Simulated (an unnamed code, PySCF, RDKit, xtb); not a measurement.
# C5H9PSi: which of the isomers drawn lies lowest?

A sample of isomers of C5H9PSi is drawn. Aim: find which of them has the lowest free energy at 298.15 K, then its properties. The sample is small against all isomers, and the most stable one of this formula need not be in it.

The funnel: GFN2-xTB relaxations, single points with a density functional, relaxations at B3LYP/def2-SVP, harmonic vibrations (at GFN2-xTB), and a last energy at a higher level. All values are calculated.

**1. Possible bonding patterns**

Isomers were taken from a list of plausible structures; this is a sample, not all of them. That gives 9 candidates.

| label | SMILES | spin |
| --- | --- | --- |
| c010 | CC1=C[Si@H](P)C=C1 | singlet |
| c141 | [SiH3]P1C=CCC=C1 | singlet |
| c440 | C#C[C@H]1C[Si@H](P)C1 | singlet |
| c443 | CC#C[C@@H]1C[Si@@H]1P | singlet |
| c617 | C#C[Si@H](P)C1CC1 | singlet |
| c664 | [SiH3]C1C=CPC=C1 | singlet |
| c690 | C=CC#C[Si@H](C)P | singlet |
| c979 | C#C[Si@](C)(P)C=C | singlet |
| c987 | [SiH3]C1=C[P@]1C1CC1 | singlet |

Candidates are built by distance geometry, with a force field where one applies, in up to four conformers (letters a to d).

**2. First filter: tight binding**

All 17 starts are relaxed the same way. One of them, c617d (taken from a list of plausible isomers, embedded by distance geometry and MMFF94), in full:

Contents of start.xyz:

```xyz
16
c617d
C     -0.529395     0.330114    -1.170173
C     -0.008518     0.237153    -0.095673
C     -0.488335     0.590867     3.008592
C     -1.957311     0.202020     2.933169
C     -1.549328     1.666728     2.785088
P      1.335371    -1.967843     1.943444
Si     0.663460     0.114948     1.636850
H     -0.967528     0.385966    -2.154521
H      1.917187     0.947063     1.716388
H      2.373281    -1.991040     1.003301
H      2.156514    -1.746316     3.063159
H     -0.030089     0.562399     3.996092
H     -2.493190    -0.152496     3.803452
H     -2.353983    -0.291591     2.038394
H     -1.814488     2.244454     3.620198
H     -1.655251     2.080978     1.839780
```

Command:

```sh
$ xtb start.xyz --gfn 2 --opt
```

Log (excerpt; [...] marks lines left out):

```text
* xtb version 6.7.1
[...]
          :  # basis functions                  49          :
[...]
          :  # electrons                        38          :
[...]
          :  Hamiltonian                  GFN2-xTB          :
[...]
          :  net charge                          0          :
          :  unpaired electrons                  0          :
[...]
   *** convergence criteria satisfied after 15 iterations ***
[...]
   *** GEOMETRY OPTIMIZATION CONVERGED AFTER 12 ITERATIONS ***
[...]
   *** convergence criteria satisfied after 3 iterations ***
[...]
         ::                     SUMMARY                     ::
         :::::::::::::::::::::::::::::::::::::::::::::::::::::
         :: total energy             -19.425183379232 Eh    ::
         :: gradient norm              0.000997607150 Eh/a0 ::
         :: HOMO-LUMO gap              4.264940658950 eV    ::
         ::.................................................::
         :: SCC energy               -19.761166089830 Eh    ::
         :: -> isotropic ES            0.018641946806 Eh    ::
         :: -> anisotropic ES         -0.000751246334 Eh    ::
         :: -> anisotropic XC          0.014702976418 Eh    ::
         :: -> dispersion             -0.012433122674 Eh    ::
         :: repulsion energy           0.335982710599 Eh    ::
         :: add. restraining           0.000000000000 Eh    ::
         :: total charge              -0.000000000000 e     ::
         :::::::::::::::::::::::::::::::::::::::::::::::::::::
[...]
        19        2.0000           -0.3763814             -10.2419 (HOMO)
        20                         -0.2196477              -5.9769 (LUMO)
[...]
          | TOTAL ENERGY              -19.425183379232 Eh   |
          | GRADIENT NORM               0.000997607150 Eh/α |
          | HOMO-LUMO GAP               4.264940658950 eV   |
           -------------------------------------------------
[...]
```

**3. What the search left**

17 of the 17 relaxations converged. 17 distinct structures remain:

| label | start | SMILES after | spin | energy (kcal/mol) |
| --- | --- | --- | --- | --- |
| c141a | drawn | [SiH3]P1C=CCC=C1 | singlet | 0.0 |
| c664a | drawn | [SiH3]C1C=CPC=C1 | singlet | 4.6 |
| c664b | drawn | [SiH3]C1C=CPC=C1 | singlet | 6.5 |
| c010a | drawn | CC1=C[Si@H](P)C=C1 | singlet | 10.6 |
| c440b | drawn | C#C[C@H]1C[Si@H](P)C1 | singlet | 34.4 |
| c440a | drawn | C#C[C@H]1C[Si@H](P)C1 | singlet | 35.2 |
| c690a | drawn | C=CC#C[Si@H](C)P | singlet | 37.6 |
| c690b | drawn | C=CC#C[Si@H](C)P | singlet | 38.4 |
| c987b | drawn | [SiH3]C1=C[P@]1C1CC1 | singlet | 41.2 |
| c987a | drawn | [SiH3]C1=C[P@]1C1CC1 | singlet | 41.3 |
| c617d | drawn | C#C[Si@H](P)C1CC1 | singlet | 41.4 |
| c617b | drawn | C#C[Si@H](P)C1CC1 | singlet | 41.4 |
| c617a | drawn | C#C[Si@H](P)C1CC1 | singlet | 41.5 |
| c617c | drawn | C#C[Si@H](P)C1CC1 | singlet | 42.0 |
| c443a | drawn | CC#C[C@@H]1C[Si@@H]1P | singlet | 44.3 |
| c979a | drawn | C#C[Si@](C)(P)C=C | singlet | 55.0 |
| c979b | drawn | C#C[Si@](C)(P)C=C | singlet | 55.4 |

**4. Single points on the low minima**

A choice of the minima (the low ones first, few conformers of a pattern, up to a cap) and the lowest that fell apart get a single point at r2SCAN-D4/def2-SVP on the tight-binding geometry, and one at HF/STO-3G for comparison. The lowest singlets are also tried as triplets at the same geometry (label ending in t). The first, c141a:

Contents of input.yaml:

```yaml
crystal:
  periodic: [false, false, false]
  atoms:
    - {symbol: C, position_ang: [0.064695, -0.868032, -1.152648]}
    - {symbol: C, position_ang: [1.297156, -0.491332, -1.466107]}
    - {symbol: C, position_ang: [1.739277, 0.931886, -1.629336]}
    - {symbol: C, position_ang: [0.949971, 1.891823, -0.790723]}
    - {symbol: C, position_ang: [-0.311226, 1.711860, -0.421878]}
    - {symbol: P, position_ang: [-1.303169, 0.281734, -0.898793]}
    - {symbol: Si, position_ang: [-1.948499, -0.390155, 1.141733]}
    - {symbol: H, position_ang: [-2.935274, 0.583792, 1.608574]}
    - {symbol: H, position_ang: [-0.865868, -0.487671, 2.124884]}
    - {symbol: H, position_ang: [-2.564715, -1.706392, 0.973043]}
    - {symbol: H, position_ang: [-0.191937, -1.916380, -1.070939]}
    - {symbol: H, position_ang: [2.067422, -1.238100, -1.615580]}
    - {symbol: H, position_ang: [2.800136, 1.014789, -1.376285]}
    - {symbol: H, position_ang: [1.644104, 1.217454, -2.685723]}
    - {symbol: H, position_ang: [1.481934, 2.781279, -0.476087]}
    - {symbol: H, position_ang: [-0.829233, 2.456967, 0.168403]}
basis:
  gaussian: {orbitals: def2-SVP}
hamiltonian: {xc: r2scan, dispersion: d4}
scf: {lower_state_search: "off"}
```

Command:

```sh
$ dft run input.yaml --threads 4 --pin off --max-ram 7830MiB --events-out events.jsonl --progress --plain --runs-dir runs
```

Log (excerpt; [...] marks lines left out):

```text
Warning: RAYON_NUM_THREADS=4 ignored (pool sized by the plan → 4); use --threads N
Functional definition: r2SCAN
  name "r2SCAN"
[...]
1715 factors; their error is unknown
[...]
mean field -22483.03097085 eV, -826.2361486328 hartree, gradient 4.8e-6 eV, S^2 0.000000; 0 other end points of the search recorded, 0 dependent functions left out
reference -22483.03098331 eV, -826.2361490908 hartree; 34, 34 occupied and 117, 117 virtual orbitals, 1715 factors
Total energy: -22483.16144061 eV, -826.2409433083 hartree
Checks for a lower state left out: stability, starts, cluster_reference, orbital_swaps, neighbouring_geometries, increment
```

Run time: 2.2 s. Hardware: 4 threads of Arm Neoverse V1, shared host; peak memory 0.2 GiB.

Relative energies in kcal/mol, each column from its lowest structure that stays in one piece:

| label | SMILES | spin | GFN2-xTB | HF/STO-3G | r2SCAN-D4/def2-SVP |
| --- | --- | --- | --- | --- | --- |
| c010a | CC1=C[Si@H](P)C=C1 | singlet | 10.6 | 0.0 | 0.0 |
| c141a | [SiH3]P1C=CCC=C1 | singlet | 0.0 | 1.8 | 9.1 |
| c664a | [SiH3]C1C=CPC=C1 | singlet | 4.6 | 9.2 | 15.0 |
| c664b | [SiH3]C1C=CPC=C1 | singlet | 6.5 | 10.7 | 16.7 |
| c010at | CC1=C[Si@H](P)C=C1 | triplet | – | – | 60.1 |
| c141at | [SiH3]P1C=CCC=C1 | triplet | – | – | 93.3 |
| c664at | [SiH3]C1C=CPC=C1 | triplet | – | – | 101.8 |

**5. Refinement at B3LYP/def2-SVP**

3 candidates are relaxed at B3LYP/def2-SVP (chosen among the lowest in one piece). The first, c010a:

Contents of input.yaml:

```yaml
crystal:
  periodic: [false, false, false]
  atoms:
    - {symbol: C, position_ang: [1.259666, -1.673715, 0.685013]}
    - {symbol: C, position_ang: [0.663458, -0.420003, 0.135089]}
    - {symbol: C, position_ang: [-0.637003, -0.092608, 0.169925]}
    - {symbol: C, position_ang: [0.967856, 1.662991, -0.989467]}
    - {symbol: C, position_ang: [1.540279, 0.557097, -0.505463]}
    - {symbol: P, position_ang: [-2.045694, 1.367144, -2.593921]}
    - {symbol: Si, position_ang: [-0.889371, 1.567010, -0.676152]}
    - {symbol: H, position_ang: [0.497307, -2.308703, 1.129128]}
    - {symbol: H, position_ang: [2.004853, -1.433247, 1.443742]}
    - {symbol: H, position_ang: [1.762132, -2.228452, -0.107936]}
    - {symbol: H, position_ang: [-1.375707, -0.736096, 0.617353]}
    - {symbol: H, position_ang: [-1.371296, 2.624827, 0.226059]}
    - {symbol: H, position_ang: [-2.081930, 2.731336, -2.831416]}
    - {symbol: H, position_ang: [-3.279575, 1.392653, -1.965145]}
    - {symbol: H, position_ang: [1.532279, 2.438209, -1.477943]}
    - {symbol: H, position_ang: [2.600513, 0.350184, -0.563071]}
basis:
  gaussian:
    orbitals: def2-SVP
hamiltonian:
  xc: {name: B3LYP}
scf:
  lower_state_search: off
relax:
  f_tol: 0.006
```

Command:

```sh
$ dft run input.yaml --threads 4 --pin off --max-ram 7830MiB --events-out events.jsonl --progress --plain --runs-dir runs
```

Log:

```text
Warning: RAYON_NUM_THREADS=4 ignored (pool sized by the plan → 4); use --threads N
The last accepted step is kept in runs//last_step.txt (removed where the run ends without a failure and the disk answers)
Functional definition: B3LYP
  name "B3LYP"
  parameter a0 = 0.2
  parameter ax = 0.72
  parameter ac = 0.81
  exchange = (1 - a0 - ax)*slater_x + ax*b88_x + a0*exact_x
  correlation = (1 - ac)*vwn_rpa_c + ac*lyp_c
these checks for a lower state are left out or cut short: stability, starts, cluster_reference, orbital_swaps, neighbouring_geometries, increment
1677 factors; integrals over basis functions are off by at most 3.1e-4 eV
mean field evaluation 1: about -22478.4623 eV, gradient 6.2e1 eV
mean field evaluation 2: about -22470.1785 eV, gradient 8.2e1 eV
mean field evaluation 4: about -22489.0317 eV, gradient 7.4e0 eV
mean field evaluation 8: about -22489.1888 eV, gradient 4.4e-1 eV
mean field evaluation 16: about -22489.1893 eV, gradient 7.0e-5 eV
mean field -22489.18933592 eV, -826.4624643751 hartree, gradient 6.3e-6 eV, S^2 0.000000; 0 other end points of the search recorded, 0 dependent functions left out
the calculation of the forces begins
reference -22489.18963111 eV, -826.4624752231 hartree; 34, 34 occupied and 117, 117 virtual orbitals, 1677 factors
relax step   1: F+E_penalty+E_count = -22489.18933592 eV  Δ(F+E_penalty+E_count) = +0.000e0 eV  max|allowed force component| = 1.032e0 eV/Å  Δτ_max = 0.0000 Å  (17 SCF iters, accepted)
these checks for a lower state are left out or cut short: stability, starts, cluster_reference, orbital_swaps, neighbouring_geometries, increment
1677 factors; integrals over basis functions are off by at most 3.3e-4 eV
mean field -22489.32037388 eV, -826.4672799311 hartree, gradient 1.0e-6 eV, S^2 0.000000; 0 other end points of the search recorded, 0 dependent functions left out
the calculation of the forces begins
reference -22489.32067191 eV, -826.4672908835 hartree; 34, 34 occupied and 117, 117 virtual orbitals, 1677 factors
relax step   2: F+E_penalty+E_count = -22489.32037388 eV  Δ(F+E_penalty+E_count) = -1.310e-1 eV  max|allowed force component| = 4.434e-1 eV/Å  Δτ_max = 0.0544 Å  (21 SCF iters, accepted)
these checks for a lower state are left out or cut short: stability, starts, cluster_reference, orbital_swaps, neighbouring_geometries, increment
1677 factors; integrals over basis functions are off by at most 3.4e-4 eV
mean field evaluation 32: about -22489.3327 eV, gradient 1.1e-4 eV
mean field -22489.33274498 eV, -826.4677345607 hartree, gradient 1.0e-6 eV, S^2 0.000000; 0 other end points of the search recorded, 0 dependent functions left out
the calculation of the forces begins
reference -22489.33304354 eV, -826.4677455328 hartree; 34, 34 occupied and 117, 117 virtual orbitals, 1677 factors
relax step   3: F+E_penalty+E_count = -22489.33274498 eV  Δ(F+E_penalty+E_count) = -1.237e-2 eV  max|allowed force component| = 8.409e-2 eV/Å  Δτ_max = 0.0386 Å  (21 SCF iters, accepted)
[... 5 lines left out ...]
relax step   4: F+E_penalty+E_count = -22489.33473467 eV  Δ(F+E_penalty+E_count) = -1.990e-3 eV  max|allowed force component| = 4.491e-2 eV/Å  Δτ_max = 0.0263 Å  (21 SCF iters, accepted)
[... 5 lines left out ...]
relax step   5: F+E_penalty+E_count = -22489.33507624 eV  Δ(F+E_penalty+E_count) = -3.416e-4 eV  max|allowed force component| = 2.272e-2 eV/Å  Δτ_max = 0.0064 Å  (15 SCF iters, accepted)
[... 5 lines left out ...]
relax step   6: F+E_penalty+E_count = -22489.33511476 eV  Δ(F+E_penalty+E_count) = -3.852e-5 eV  max|allowed force component| = 1.375e-2 eV/Å  Δτ_max = 0.0087 Å  (13 SCF iters, accepted)
these checks for a lower state are left out or cut short: stability, starts, cluster_reference, orbital_swaps, neighbouring_geometries, increment
1677 factors; integrals over basis functions are off by at most 3.4e-4 eV
mean field -22489.33512417 eV, -826.4678219945 hartree, gradient 2.2e-6 eV, S^2 0.000000; 0 other end points of the search recorded, 0 dependent functions left out
the calculation of the forces begins
reference -22489.33542279 eV, -826.4678329685 hartree; 34, 34 occupied and 117, 117 virtual orbitals, 1677 factors
relax step   7: F+E_penalty+E_count = -22489.33512417 eV  Δ(F+E_penalty+E_count) = -9.416e-6 eV  max|allowed force component| = 5.195e-3 eV/Å  Δτ_max = 0.0024 Å  (13 SCF iters, accepted)
Total energy: -22489.33542279 eV, -826.4678329685 hartree
Atom 0 at     1.262505    -1.690179     0.695480 Å, force     0.000501     0.000111     0.000120 eV/Å
Atom 1 at     0.654954    -0.430154     0.145388 Å, force    -0.001873    -0.002612    -0.005195 eV/Å
Atom 2 at    -0.661470    -0.101037     0.182978 Å, force     0.000323     0.000815     0.000088 eV/Å
Atom 3 at     0.979892     1.695933    -1.002459 Å, force    -0.000087     0.002144     0.002954 eV/Å
Atom 4 at     1.547562     0.571733    -0.512195 Å, force     0.000293    -0.000692    -0.000509 eV/Å
Atom 5 at    -2.051538     1.370312    -2.616625 Å, force     0.001335     0.000214     0.001028 eV/Å
Atom 6 at    -0.864617     1.555758    -0.666746 Å, force    -0.000503    -0.001033    -0.001723 eV/Å
Atom 7 at     0.506913    -2.339756     1.159626 Å, force     0.000043     0.000193     0.000704 eV/Å
Atom 8 at     2.033081    -1.457499     1.451395 Å, force    -0.000112    -0.000877     0.000376 eV/Å
Atom 9 at     1.769062    -2.262264    -0.101724 Å, force     0.000797     0.000988     0.000158 eV/Å
Atom 10 at    -1.407624    -0.758822     0.635186 Å, force     0.000026     0.000752     0.001177 eV/Å
Atom 11 at    -1.407314     2.640905     0.205655 Å, force    -0.000867     0.000929     0.000435 eV/Å
Atom 12 at    -2.075707     2.782664    -2.850541 Å, force     0.000066    -0.000284     0.000314 eV/Å
Atom 13 at    -3.321078     1.381667    -1.954886 Å, force    -0.000148     0.000083     0.000425 eV/Å
Atom 14 at     1.560240     2.476743    -1.498899 Å, force    -0.000006    -0.001431    -0.002089 eV/Å
Atom 15 at     2.622908     0.362622    -0.575836 Å, force     0.000213     0.000699     0.001738 eV/Å
Dipole moment:     0.141484    -0.056712     0.160285 e Å
Checks for a lower state left out: stability, starts, cluster_reference, orbital_swaps, neighbouring_geometries, increment
```

Wall time 18 s (4 threads of Arm Neoverse V1, shared host); peak memory 0.41 GiB.

Energy change by step (eV): 0.0000, -0.1310, -0.1434, -0.1454, -0.1457, -0.1458, -0.1458.

After the run. Bond lengths: C1–C2 1.503 Å, C2–C3 1.357 Å, C2–C5 1.494 Å, C4–C5 1.351 Å, C3–Si7 1.873 Å, C4–Si7 1.880 Å, P6–Si7 2.290 Å, C1–H8 1.099 Å, C1–H9 1.104 Å, C1–H10 1.104 Å, C3–H11 1.093 Å, Si7–H12 1.494 Å, P6–H13 1.432 Å, P6–H14 1.432 Å, C4–H15 1.092 Å, C5–H16 1.097 Å. Some angles: C1–C2–C3 125.8°, C1–C2–C5 118.8°, C3–C2–C5 115.4°, C2–C3–Si7 107.9°, C2–C5–C4 117.8°, C5–C4–Si7 106.6°, C3–Si7–C4 92.3°, C3–Si7–P6 111.8°, C4–Si7–P6 111.3°, C2–C1–H8 111.8°.

(Continued in part 2 of 3.)
